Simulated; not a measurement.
# O on a two-dimensional sheet of AlN of the honeycomb type: a line through an energy map, part 2 of 2

How does the energy of O on a two-dimensional sheet of AlN of the honeycomb type (2 atoms of substrate and one adsorbate in a 1 × 1 cell) vary with height of O3 above the plane of Al1, at position of O3 along the first surface vector, from above Al1 = 0.52 Å?

DFT PBE+D3(BJ), scalar-relativistic, plane waves, PAW.

### Step 9. Variant: ecutwfc 51.4 Ry

Input file input.yaml:

```yaml
crystal:
  lattice:
    - [3.121085046, 0.0, 0.0]
    - [-1.560542523, 2.7029389372, 0.0]
    - [0.0, 0.0, 17.0]
  atoms:
    - { symbol: Al, position: [0.3333333333, 0.6666666667, 0.2352941176] }
    - { symbol: "N", position: [0.6666666667, 0.3333333333, 0.2352941176] }
    - { symbol: O, position: [0.5, 0.6666666667, 0.4488235294], spin: 2.0 }
basis:
  ecutwfc: "51.4 Ry"
kpoints:
  mp_grid: { grid: [9, 9, 1] }
hamiltonian:
  xc: pbe
  pseudopotentials: { kind: paw, paw: { folder: soft_1 } }
  dispersion: d3bj
scf:
  occupations: { method: gaussian, width: 0.05 }
output:
  forces: true
  eigenvalues: true
magnetization:
  spin_polarized: true
efield:
  axis: 3
  dipole_correction: true
  ramp_width: 0.04
```

Run with:

```bash
> dft run input.yaml --threads 1 --pin off --max-ram 3072MiB --backend cpu --events-out ev --progress --plain --runs-dir out
```

The log of the run:

```text
Warning: RAYON_NUM_THREADS=1 ignored (pool sized by the plan → 1); use --threads N
Engine: dft, aarch64-unknown-linux-gnu
Pseudopotentials: kind: paw
Pseudopotential: Al, paw, valence charge 3, recommended cutoff 420 eV (normal), <dir>
Pseudopotential: N, paw, valence charge 5, recommended cutoff 420 eV (normal), <dir>
Pseudopotential: O, paw, valence charge 6, recommended cutoff 420 eV (normal), <dir>
Functional definition: PBE
  parameter kappa = 0.804
  parameter beta = 0.06672455060314922
  exchange = pbe_x(kappa = kappa, mu = beta*pi^2/3)
  correlation = pbe_c(beta = beta)
Crystal: 3 atoms, lattice volume = 143.414 Å³
Basis set: ecut = 699.3326265218916 eV, 6037 PW (Γ), exchange–correlation on 54×54×300 points (8 copies of the dense FFT grid, shifted against one another)
Bands: 12, of which v1, the nominal top of the filled ones, is band 7 counted from 1 (6 counted from 0)
Symmetry: 1 space group operations
k-points: 41 of 81 (time reversal used)
Non-local potential: Al, projectors of the file, l = 0: 2, l = 1: 2, l = 2: 1
Non-local potential: N, projectors of the file, l = 0: 2, l = 1: 2, l = 2: 1
Non-local potential: O, projectors of the file, l = 0: 2, l = 1: 2, l = 2: 1
PAW form: soft (Blöchl's): semilocal exchange-correlation on the pseudo side does not see the compensation charge
PAW one-centre angular grid: Al, 110 points (default); XC on 64 Gauss nodes
PAW one-centre angular grid: N, 110 points (default); XC on 64 Gauss nodes
PAW one-centre angular grid: O, 110 points (default); XC on 64 Gauss nodes
Starting moments: Σ|m| = 2 μB on 1 of 3 sites
Initial wavefunctions: pseudopotential atomic-orbital guess
Functional: x = pbe(κ = 0.804, μ = 0.2195149727645171), c = pbe(β = 0.06672455060314922)
SCF iter   1: F=—  HF=-1489.361372 eV  |F-HF|=—  |Δ(HF+E_count)|=         —  Δρ=4.12e-2 (↑4.05e-2 ↓4.12e-2)  dr2=1.30e1  dr2_m=4.83e-2  M=2.000 μB ∫|m|=2.009 μB  β_m=1.00  ethr=3.10e-3  p=-0.000 e·Å  D=-1.24e-7 V/Å  ΔV_dip=0.00 eV  dr2_dipole=1.35e-3  V_vac-E_F(+/−)=7.69/7.69 eV  ⟨swp⟩=6.7  Hψ=7394  notcnv=0
efield: sawtooth ramp at fractional position 0.8221 (placed from the atoms, in the widest stretch of the axis that holds none; the zero of the levels goes with the place), width 0.0400; the density the first Hamiltonian is built on has a dipole p = -0.000 e·Å; the dipole correction subtracts the counter field D = -1.24e-7 V/Å, which shifts the + side's vacuum level by +0.00 eV against the − side's; the planar-averaged density in the ramp window peaks in size at 6.7e-7 e/Å³
preconditioner: auto → none  [insulator: Δε(μ)=0.124 eV  Ē_g=10.630 eV  σ=0.050 eV  W_gap=0.76  n_scr=10 (ndim 8)  ℏωp=10.3 eV  f_vac=0.553  D(μ)=1.15/eV (n_scr^D=6)  ε∞_Penn≈1.9]
SCF iter   2: F=—  HF=-1485.824990 eV  |F-HF|=—  |Δ(HF+E_count)|=    3.54e0  Δρ=3.64e-2 (↑1.72e-2 ↓3.64e-2)  dr2=9.70e0  dr2_m=3.09e-1  M=1.405 μB ∫|m|=1.449 μB  β_m=0.30  ethr=3.10e-3  p=0.014 e·Å  D=1.75e-2 V/Å  ΔV_dip=-0.30 eV  dr2_dipole=3.31e0  V_vac-E_F(+/−)=7.24/7.54 eV  ⟨swp⟩=3.1  Hψ=2989  notcnv=0  defer=59  κ⁻¹=1.0e0(r=1)
preconditioner: auto → LDOS  [metal: Δε(μ)=0.007 eV  Ē_g=11.064 eV  σ=0.050 eV  W_gap=0.08  n_scr=10 (ndim 8)  ℏωp=11.2 eV  f_vac=0.562  D(μ)=5.08/eV (n_scr^D=42)]
spin=Collinear: LDOS preconditioning applied to the charge; magnetization (m = ρ↑ − ρ↓) channel mixes plain (no charge-response kernel on spin).
SCF iter   3: F=—  HF=-1486.150899 eV  |F-HF|=—  |Δ(HF+E_count)|=   3.26e-1  Δρ=1.75e-2 (↑1.63e-2 ↓1.75e-2)  dr2=2.35e0  dr2_m=5.69e-2  M=2.000 μB ∫|m|=2.008 μB  β_m=1.00  ethr=3.10e-3  p=-0.040 e·Å  D=-5.01e-2 V/Å  ΔV_dip=0.85 eV  dr2_dipole=5.74e-3  V_vac-E_F(+/−)=7.73/6.87 eV  ⟨swp⟩=2.7  Hψ=2615  notcnv=0  defer=34  κ⁻¹=2.8e-2(r=2)
SCF iter   4: F=—  HF=-1485.537581 eV  |F-HF|=—  |Δ(HF+E_count)|=   6.13e-1  Δρ=5.89e-3 (↑5.82e-3 ↓5.89e-3)  dr2=1.33e-1  dr2_m=9.59e-4  M=2.000 μB ∫|m|=2.010 μB  β_m=0.30  ethr=3.10e-3  p=-0.078 e·Å  D=-9.83e-2 V/Å  ΔV_dip=1.67 eV  dr2_dipole=5.64e-3  V_vac-E_F(+/−)=7.47/5.79 eV  ⟨swp⟩=2.7  Hψ=2600  notcnv=0  defer=51  κ⁻¹=6.8e-4(r=3)
SCF iter   5: F=—  HF=-1485.544889 eV  |F-HF|=—  |Δ(HF+E_count)|=   7.31e-3  Δρ=2.25e-3 (↑2.25e-3 ↓2.22e-3)  dr2=2.59e-2  dr2_m=2.10e-3  M=1.984 μB ∫|m|=1.996 μB  β_m=0.30  ethr=9.53e-4  p=-0.085 e·Å  D=-1.07e-1 V/Å  ΔV_dip=1.83 eV  dr2_dipole=1.09e-4  V_vac-E_F(+/−)=7.43/5.60 eV  ⟨swp⟩=2.5  Hψ=2124  notcnv=0  defer=53  κ⁻¹=6.0e-5(r=4)
SCF iter   6: F=—  HF=-1485.576583 eV  |F-HF|=—  |Δ(HF+E_count)|=   3.17e-2  Δρ=1.44e-2 (↑4.68e-3 ↓1.44e-2)  dr2=1.66e0  dr2_m=5.79e-2  M=1.774 μB ∫|m|=1.798 μB  β_m=0.30  ethr=1.85e-4  p=-0.095 e·Å  D=-1.19e-1 V/Å  ΔV_dip=2.03 eV  dr2_dipole=4.79e-1  V_vac-E_F(+/−)=7.34/5.31 eV  ⟨swp⟩=3.0  Hψ=1744  notcnv=0  defer=53  κ⁻¹=5.5e-5(r=5)
SCF iter   7: F=—  HF=-1485.582570 eV  |F-HF|=—  |Δ(HF+E_count)|=   5.99e-3  Δρ=1.29e-2 (↑4.41e-3 ↓1.29e-2)  dr2=1.71e0  dr2_m=2.87e-2  M=1.809 μB ∫|m|=1.830 μB  β_m=0.30  ethr=1.85e-4  p=-0.097 e·Å  D=-1.23e-1 V/Å  ΔV_dip=2.09 eV  dr2_dipole=4.96e-1  V_vac-E_F(+/−)=7.41/5.32 eV  ⟨swp⟩=2.1  Hψ=1818  notcnv=0  defer=42  κ⁻¹=8.2e-6(r=6)
SCF iter   8: F=—  HF=-1485.602180 eV  |F-HF|=—  |Δ(HF+E_count)|=   1.96e-2  Δρ=1.66e-2 (↑6.86e-3 ↓1.66e-2)  dr2=3.14e0  dr2_m=3.70e-2  M=1.747 μB ∫|m|=1.771 μB  β_m=0.30  ethr=1.85e-4  p=-0.097 e·Å  D=-1.22e-1 V/Å  ΔV_dip=2.07 eV  dr2_dipole=9.26e-1  V_vac-E_F(+/−)=7.44/5.36 eV  ⟨swp⟩=1.0  Hψ=954  notcnv=0  defer=41  κ⁻¹=3.4e-7(r=7)
SCF iter   9: F=—  HF=-1485.636169 eV  |F-HF|=—  |Δ(HF+E_count)|=   3.40e-2  Δρ=2.22e-2 (↑1.09e-2 ↓2.22e-2)  dr2=5.89e0  dr2_m=5.99e-2  M=1.615 μB ∫|m|=1.645 μB  β_m=0.30  ethr=1.85e-4  p=-0.096 e·Å  D=-1.21e-1 V/Å  ΔV_dip=2.06 eV  dr2_dipole=1.75e0  V_vac-E_F(+/−)=7.48/5.42 eV  ⟨swp⟩=1.1  Hψ=967  notcnv=0  defer=39  κ⁻¹=8.0e-8(r=8)
SCF iter  10: F=—  HF=-1485.661767 eV  |F-HF|=—  |Δ(HF+E_count)|=   2.56e-2  Δρ=2.71e-2 (↑1.41e-2 ↓2.71e-2)  dr2=8.64e0  dr2_m=8.21e-2  M=1.531 μB ∫|m|=1.563 μB  β_m=0.30  ethr=1.85e-4  p=-0.096 e·Å  D=-1.21e-1 V/Å  ΔV_dip=2.06 eV  dr2_dipole=2.58e0  V_vac-E_F(+/−)=7.57/5.51 eV  ⟨swp⟩=1.0  Hψ=1040  notcnv=0  defer=39  κ⁻¹=1.7e-7(r=8)
[... 6 lines left out ...]
spin-set hold released at iteration 15 (site moments' squared step at or under half its running peak, from the soft ceiling on): the magnetisation degrees of freedom join the quasi-Newton model from the next iteration; the mixer history was flushed
[... 1 line left out ...]
density mixer auto → msr1: a metal under ldos (density of states about μ 1.29 of a free-electron gas's, 10 screened modes)
[... 12 lines left out ...]
SCF iter  29: F=—  HF=-1485.577101 eV  |F-HF|=—  |Δ(HF+E_count)|=   1.70e-5  Δρ=1.65e-4 (↑2.94e-5 ↓1.65e-4)  dr2=1.04e-4  dr2_m=1.02e-5  M=1.996 μB ∫|m|=2.012 μB  β_m=0.96  ethr=9.88e-7  p=-0.104 e·Å  D=-1.31e-1 V/Å  ΔV_dip=2.23 eV  dr2_dipole=3.27e-5  V_vac-E_F(+/−)=7.55/5.32 eV  ⟨swp⟩=2.0  Hψ=1230  notcnv=0  defer=58
SCF iter  30: F=—  HF=-1485.577118 eV  |F-HF|=—  |Δ(HF+E_count)|=   1.79e-5  Δρ=1.41e-4 (↑6.02e-5 ↓1.41e-4)  dr2=2.59e-5  dr2_m=1.07e-5  M=1.995 μB ∫|m|=2.011 μB  β_m=0.81  ethr=7.44e-7  p=-0.104 e·Å  D=-1.32e-1 V/Å  ΔV_dip=2.24 eV  dr2_dipole=8.54e-7  V_vac-E_F(+/−)=7.55/5.31 eV  ⟨swp⟩=2.0  Hψ=1695  notcnv=0  defer=58
SCF iter  31: F=—  HF=-1485.577314 eV  |F-HF|=—  |Δ(HF+E_count)|=   1.95e-4  Δρ=5.78e-4 (↑1.99e-4 ↓5.78e-4)  dr2=2.60e-3  dr2_m=8.96e-5  M=1.999 μB ∫|m|=2.015 μB  β_m=0.73  ethr=1.85e-7  p=-0.106 e·Å  D=-1.33e-1 V/Å  ΔV_dip=2.26 eV  dr2_dipole=7.61e-4  V_vac-E_F(+/−)=7.55/5.29 eV  ⟨swp⟩=2.3  Hψ=1729  notcnv=0  defer=58  recentre
SCF iter  32: F=—  HF=-1485.577231 eV  |F-HF|=—  |Δ(HF+E_count)|=   8.24e-5  Δρ=4.30e-4 (↑6.88e-5 ↓4.30e-4)  dr2=1.24e-3  dr2_m=5.51e-5  M=1.999 μB ∫|m|=2.015 μB  β_m=0.88  ethr=1.85e-7  p=-0.105 e·Å  D=-1.33e-1 V/Å  ΔV_dip=2.26 eV  dr2_dipole=3.93e-4  V_vac-E_F(+/−)=7.55/5.29 eV  ⟨swp⟩=2.2  Hψ=1510  notcnv=0  defer=58
SCF iter  33: F=—  HF=-1485.577180 eV  |F-HF|=—  |Δ(HF+E_count)|=   5.07e-5  Δρ=2.28e-4 (↑2.37e-5 ↓2.28e-4)  dr2=2.93e-4  dr2_m=1.67e-5  M=1.998 μB ∫|m|=2.015 μB  β_m=0.62  ethr=1.85e-7  p=-0.105 e·Å  D=-1.32e-1 V/Å  ΔV_dip=2.24 eV  dr2_dipole=8.67e-5  V_vac-E_F(+/−)=7.55/5.30 eV  ⟨swp⟩=2.0  Hψ=1488  notcnv=0  defer=58
SCF iter  34: F=—  HF=-1485.577167 eV  |F-HF|=—  |Δ(HF+E_count)|=   1.33e-5  Δρ=5.81e-5 (↑1.07e-5 ↓5.81e-5)  dr2=1.74e-5  dr2_m=9.60e-7  M=1.997 μB ∫|m|=2.013 μB  β_m=0.87  ethr=1.85e-7  p=-0.104 e·Å  D=-1.31e-1 V/Å  ΔV_dip=2.23 eV  dr2_dipole=5.17e-6  V_vac-E_F(+/−)=7.54/5.31 eV  ⟨swp⟩=2.0  Hψ=1522  notcnv=0  defer=58
SCF iter  35: F=—  HF=-1485.577167 eV  |F-HF|=—  |Δ(HF+E_count)|=   6.10e-7  Δρ=1.95e-5 (↑1.72e-6 ↓1.95e-5)  dr2=9.19e-7  dr2_m=1.33e-7  M=1.997 μB ∫|m|=2.013 μB  β_m=0.93  ethr=1.24e-7  p=-0.104 e·Å  D=-1.31e-1 V/Å  ΔV_dip=2.23 eV  dr2_dipole=2.58e-7  V_vac-E_F(+/−)=7.55/5.31 eV  ⟨swp⟩=2.0  Hψ=1477  notcnv=0  defer=58
SCF iter  36: F=—  HF=-1485.577166 eV  |F-HF|=—  |Δ(HF+E_count)|=   5.92e-7  Δρ=2.88e-5 (↑7.23e-6 ↓2.88e-5)  dr2=2.32e-6  dr2_m=2.41e-7  M=1.997 μB ∫|m|=2.013 μB  β_m=0.93  ethr=6.56e-9  p=-0.104 e·Å  D=-1.31e-1 V/Å  ΔV_dip=2.23 eV  dr2_dipole=5.86e-7  V_vac-E_F(+/−)=7.54/5.31 eV  ⟨swp⟩=2.6  Hψ=1719  notcnv=0  defer=58
SCF iter  37: F=—  HF=-1485.577167 eV  |F-HF|=—  |Δ(HF+E_count)|=   1.16e-6  Δρ=1.09e-5 (↑2.25e-6 ↓1.09e-5)  dr2=5.04e-7  dr2_m=3.53e-8  M=1.997 μB ∫|m|=2.013 μB  β_m=0.97  ethr=6.56e-9  p=-0.104 e·Å  D=-1.31e-1 V/Å  ΔV_dip=2.23 eV  dr2_dipole=1.61e-7  V_vac-E_F(+/−)=7.54/5.31 eV  ⟨swp⟩=2.5  Hψ=1574  notcnv=0  defer=58
SCF iter  38: F=-1485.577167 eV  HF=-1485.577167 eV  |F-HF|=4.47e-10  |Δ(HF+E_count)|=   5.03e-8  Δρ=1.47e-6 (↑4.83e-7 ↓1.47e-6)  dr2=2.65e-9  dr2_m=9.00e-10  M=1.997 μB ∫|m|=2.013 μB  ethr=7.14e-10  p=-0.104 e·Å  D=-1.31e-1 V/Å  ΔV_dip=2.23 eV  dr2_dipole=7.02e-11  V_vac-E_F(+/−)=7.55/5.31 eV  ⟨swp⟩=6.7  Hψ=5737  notcnv=0
SCF 1 converged in 38 iterations: F = -1485.577167 eV  dr2 = 2.65e-9
SCF converged after 38 iterations
Magnetization: 1.9968 μB (7.9984 up, 6.0016 down)
Absolute magnetization: 2.0134 μB (∫|ρ↑−ρ↓|, with the PAW one-centre terms)
Spin contamination: 0.0084 ħ² per cell (⟨S²⟩ above its minimum at these occupations)
Per-site moments (μB) at R_I (Å): [(-0.0003409909966823236, 0.7433082076556692), (0.039792982173073255, 0.7433082076556692), (1.9164259215397113, 1.287447581472241)]
Free energy (F): -1485.577167 eV
Harris-Foulkes:  -1485.577167 eV  (|F-HF|=4.47e-10)
Internal energy: -1485.575656 eV  (E = F + TS)
E sigma→0 (E₀):  -1485.576411 eV
Entropy (-TS):   -0.001511 eV (-0.504 meV/atom)
Fermi energy:    -3.909588 eV
Dipole field:    D = -0.131307 V/Å  (p = -0.104068 e·Å, saw-weighted, corrected)
Work function:   Φ+ = 7.5450 eV   Φ− = 5.3128 eV
Levels:          The Fermi level and band energies are counted from a zero that moves with the ramp; work functions are not
--- Per-component energies (eV) ---
  E_band       = -133.809310
  E_kinetic    = 310.613360
  E_local      = -3097.466165  (includes V_loc(G=0)·N_el)
  E_nonlocal   = 99.140682
  E_hartree    = 1404.892778
  E_xc         = -164.782893
  E_vxc        = -190.151608  (∫ρ·V_xc dr)
  E_paw        = -758.896493  (= ΣΔE_a)
  E_vpaw       = -65.268848  (= ΣTr[D̂ρ^β])
  E_aug_tail   = -0.000023  (compensation charges beyond the density's cutoff)
  E_efield     = 0.006832  (sawtooth field / dipole correction)
  E_vefield    = -0.462980  (∫n·V_field dr)
  E_ewald      = 721.158884
  E_disp       = -0.242618  (pairwise vdW)
  E_smearing   = -0.001511  (= −TS)
  E_closure    = 0.000000  (closes the sum)
  Σ components = -1485.577167   (vs F -1485.577167, Δ=0.00e0)
--- Forces (eV/Å), atoms counted from 1 ---
  atom   1  Al    -0.00006630    -0.00053012     0.34894421
  atom   2  N     -0.00994347     0.00932996    -0.22462606
  atom   3  O      0.01000198    -0.00879399    -0.12440213
  max |Σ_I F_I| component: 8.40e-5 eV/Å
--- Band table (eV; the first three rows and the last of 82) ---
  k-point 0 ↑: bands = ["-21.9671", "-17.6281", "-7.4542", "-6.1887", "-6.1002", "-5.7451", "-4.6479", "-4.6472", "-0.6623", "1.4675", "2.6676", "3.4367"]
  k-point 1 ↑: bands = ["-21.9354", "-17.4978", "-7.4178", "-6.3553", "-5.9623", "-5.7508", "-5.2743", "-4.7430", "-0.2322", "1.7308", "2.8653", "3.6382"]
  k-point 2 ↑: bands = ["-21.8539", "-17.1400", "-7.3341", "-6.7472", "-6.5647", "-5.8666", "-5.4533", "-4.9706", "0.6516", "2.3082", "3.3136", "4.2162"]
  k-point 40 ↓: bands = ["-18.3816", "-16.3367", "-8.2062", "-5.6714", "-4.5719", "-4.3614", "-3.5141", "-3.1963", "1.9620", "2.7304", "4.5154", "5.2607"]
```

Wall time 88 s (1 thread of Arm Neoverse V1, shared host); peak memory 0.63 GiB.

```
    run     ending  energy change  gap (eV)  abs. moment (μB)  force (eV/Å)  cycles  time
 step 8  converged              0      0.00              2.01          0.35      36  51 s
variant  converged  -2.3 meV/atom      0.00              2.01          0.35      38  88 s
```

Changing the cutoff moves the energy by -2.3 meV/atom. More plane waves (699.333 against 420 eV) lower the energy, so the reference carries at least that much basis error. Cost: 38 SCF cycles against 36, 88 s against 51 s.

### Step 10. The line in numbers

This closing draws on all 2 parts.

```
height of O3 above the plane of Al1 (Å)  step  energy (eV)  slope (eV per Å)  band gap on the k-mesh (eV)  magnetic moment (μB per cell)  dipole moment (e·Å)
                                   1.31     3         2.46             −17.2                         0.47                           0.00               −0.258
                                   1.67     4         0.07              −2.3                         0.02                           1.97               −0.186
                                   2.03     5         0.00               0.9                         0.22                           2.00               −0.175
                                   2.43     6         0.42               1.0                         0.21                           2.00               −0.163
                                   2.93     7         0.78               0.5                         0.10                           2.00               −0.136
                                   3.63     8         0.97               0.1                         0.00                           2.00               −0.104
```

Energies count from the lowest point of the line. Slopes come from the forces (and the stress, where the cell changes), not from differences of energies.

```
                                              run        outcome
step 9, run with ecutwfc 51.4 Ry (against step 8)  -2.3 meV/atom
```

What this shows: Of the points computed the energy is lowest at 2.03 Å. The highest point computed, at 1.31 Å, lies 2.46 eV above the lowest. The gap on the mesh reads zero on part of the line; semilocal functionals close small gaps early. This is one cut through a surface in two coordinates; the map's lowest point lies off it. The host is rigid and the atom is kept to this plane, so wells and barriers of the map are not those of diffusion. The gap on the mesh closes on part of the grid. Where forces pass 15 eV/Å atoms stand far too close, the PAW spheres overlap strongly and those numbers are rough.
